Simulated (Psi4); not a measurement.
# BCl2F (dichlorofluoroborane): MN15/aug-cc-pVDZ (sweep point 7)

What is the vertical singlet–triplet gap of BCl2F (dichlorofluoroborane) at MN15/aug-cc-pVDZ (sweep point 7)? 

The calculation is run with Psi4 1.11.

4 further runs of the same task are left out: 4 set aside as unsound or not needed.

**1. Starting point**

BCl2F has 4 atoms, charge 0, and is taken as a singlet. SMILES: `FB(Cl)Cl`. Geometry: relaxed at PBE0-D4/def2-TZVP.

Bond lengths: F1–B2 1.310 Å, B2–Cl3 1.739 Å, B2–Cl4 1.739 Å. Angles: F1–B2–Cl3 119.3°, F1–B2–Cl4 119.3°, Cl3–B2–Cl4 121.5°.

**2. A single-point energy at MN15/aug-cc-pVDZ (sweep point 7)**

job.dat

```
memory 1600 MB

molecule m {
  0 1
  F      0.114370    -1.165320    -0.781190
  B      0.007910    -0.080610    -0.054040
  Cl    -1.549540     0.373780     0.571420
  Cl     1.427260     0.872140     0.263810
  units angstrom
  symmetry c1
}

set globals {
  basis                aug-cc-pVDZ
  puream               true
  scf_type             pk
  dft_radial_points    150
  dft_spherical_points 974
}

energy('mn15')
```

The run is started by

```sh
$ psi4 job.dat job.out -n 1
```

job.out:

```text
[...]
  Running in c1 symmetry.
[...]
  Nuclear repulsion =  181.669072785720459
[...]
  Multiplicity = 1
[...]
  Nalpha       = 24
  Nbeta        = 24
[...]
    Number of basis functions: 100
[...]
   @RKS iter   1: -1044.86233570478589   -1.94042e-01   4.26359e-03 ADIIS/DIIS
[...]
   @RKS iter   8: -1044.92983644217338   -9.62177e-09   2.82323e-07 DIIS
[...]
    Orbital Energies [Eh]
    ---------------------
    Doubly Occupied:
       1A   -100.406601     2A   -100.406600     3A    -24.352958
       4A     -9.193810     5A     -9.193744     6A     -7.221058
       7A     -7.221054     8A     -7.213469     9A     -7.213468
      10A     -7.210608    11A     -7.210608    12A     -6.870494
      13A     -1.297748    14A     -0.919996    15A     -0.887355
      16A     -0.644896    17A     -0.569318    18A     -0.559800
      19A     -0.540345    20A     -0.453036    21A     -0.426867
      22A     -0.413185    23A     -0.392734    24A     -0.377061
[...]
  @RKS Final Energy: -1044.92983644217338
   => Energetics <=
    Nuclear Repulsion Energy =            181.6690727857204593
    One-Electron Energy =               -1804.9217083994142286
    Two-Electron Energy =                 618.6944262226995761
    DFT Exchange-Correlation Energy =     -40.3716270511793738
    Empirical Dispersion Energy =           0.0000000000000000
    VV10 Nonlocal Energy =                  0.0000000000000000
    Total Energy =                      -1044.9298364421733822
[...]
 Multipole Moments:
 ------------------------------------------------------------------------------------
     Multipole            Electronic (a.u.)      Nuclear  (a.u.)        Total (a.u.)
 ------------------------------------------------------------------------------------
 L = 1.  Multiply by 2.5417464519 to convert [e a0] to [Debye]
 Dipole X            :          0.0739104           -0.0786930           -0.0047826
 Dipole Y            :         -0.7530973            0.8018151            0.0487178
 Dipole Z            :         -0.5048583            0.5375133            0.0326550
 Magnitude           :                                                    0.0588443
[...]
```

Wall time 76 s (1 thread of Intel Xeon at 2.70GHz, shared host); peak memory 0.89 GiB.

**3. The triplet, same level**

job.in

```
memory 1600 mb

molecule {
  0 3
  F      0.114370    -1.165320    -0.781190
  B      0.007910    -0.080610    -0.054040
  Cl    -1.549540     0.373780     0.571420
  Cl     1.427260     0.872140     0.263810
  symmetry c1
}

set reference uks
set puream true
set scf_type pk
set dft_radial_points 150
set dft_spherical_points 974
set maxiter 100

energy_value, wavefunction = energy("mn15/aug-cc-pVDZ", return_wfn=True)
print_variables()
```

The run is started by

```sh
$ psi4 -i job.in -o job.out -n 1
```

job.out:

```text
[...]
  Running in c1 symmetry.
[...]
  Nuclear repulsion =  181.669072785720459
[...]
  Multiplicity = 3
[...]
  Nalpha       = 25
  Nbeta        = 23
[...]
    Number of basis functions: 100
[...]
   @UKS iter   1: -1044.58254980965785    8.57440e-02   4.74659e-03 ADIIS/DIIS
[...]
   @UKS iter  11: -1044.67999017019952   -2.04356e-07   4.43607e-07 DIIS
[...]
   @S^2 Observed:                2.006372779E+00
[...]
    Orbital Energies [Eh]
    ---------------------
    Alpha Occupied:
       1A   -100.457984     2A   -100.457981     3A    -24.297083
       4A     -9.241222     5A     -9.241161     6A     -7.270406
       7A     -7.270403     8A     -7.262957     9A     -7.262953
      10A     -7.254933    11A     -7.254930    12A     -6.767861
      13A     -1.243723    14A     -0.947157    15A     -0.919896
      16A     -0.607064    17A     -0.551262    18A     -0.550141
      19A     -0.521237    20A     -0.453672    21A     -0.452570
      22A     -0.446206    23A     -0.426435    24A     -0.424389
      25A     -0.127893
    Alpha Virtual:
[...]
  @UKS Final Energy: -1044.67999017019952
   => Energetics <=
    Nuclear Repulsion Energy =            181.6690727857204593
    One-Electron Energy =               -1804.2301649695423293
    Two-Electron Energy =                 618.2410396498549972
    DFT Exchange-Correlation Energy =     -40.3599376362324946
    Empirical Dispersion Energy =           0.0000000000000000
    VV10 Nonlocal Energy =                  0.0000000000000000
    Total Energy =                      -1044.6799901701995168
[...]
 Multipole Moments:
 ------------------------------------------------------------------------------------
     Multipole            Electronic (a.u.)      Nuclear  (a.u.)        Total (a.u.)
 ------------------------------------------------------------------------------------
 L = 1.  Multiply by 2.5417464519 to convert [e a0] to [Debye]
 Dipole X            :          0.0294254           -0.0786930           -0.0492675
 Dipole Y            :         -0.2995409            0.8018151            0.5022742
 Dipole Z            :         -0.2008026            0.5375133            0.3367108
 Magnitude           :                                                    0.6066967
[...]
```

Run time: 1.8 min. Hardware: 1 thread of Intel Xeon at 2.70GHz, shared host; peak memory 0.89 GiB.

**4. Outcome**

Level: MN15/aug-cc-pVDZ (sweep point 7).

| quantity | value |
| --- | --- |
| singlet: total energy | -1044.92984 Eh |
| singlet: dipole moment | 0.15 D |
| singlet: HOMO energy | -10.26 eV |
| singlet: LUMO energy | -0.58 eV |
| singlet: HOMO–LUMO gap | 9.69 eV |
| triplet: total energy | -1044.67999 Eh |
| triplet: dipole moment | 1.54 D |
| triplet: HOMO energy (highest over α and β) | -3.48 eV |
| triplet: ⟨S²⟩ | 2.006 |
| vertical energy of the triplet above the singlet | 6.799 eV |

**Reading.** At this shape the triplet lies 6.80 eV (656 kJ/mol) above the singlet.
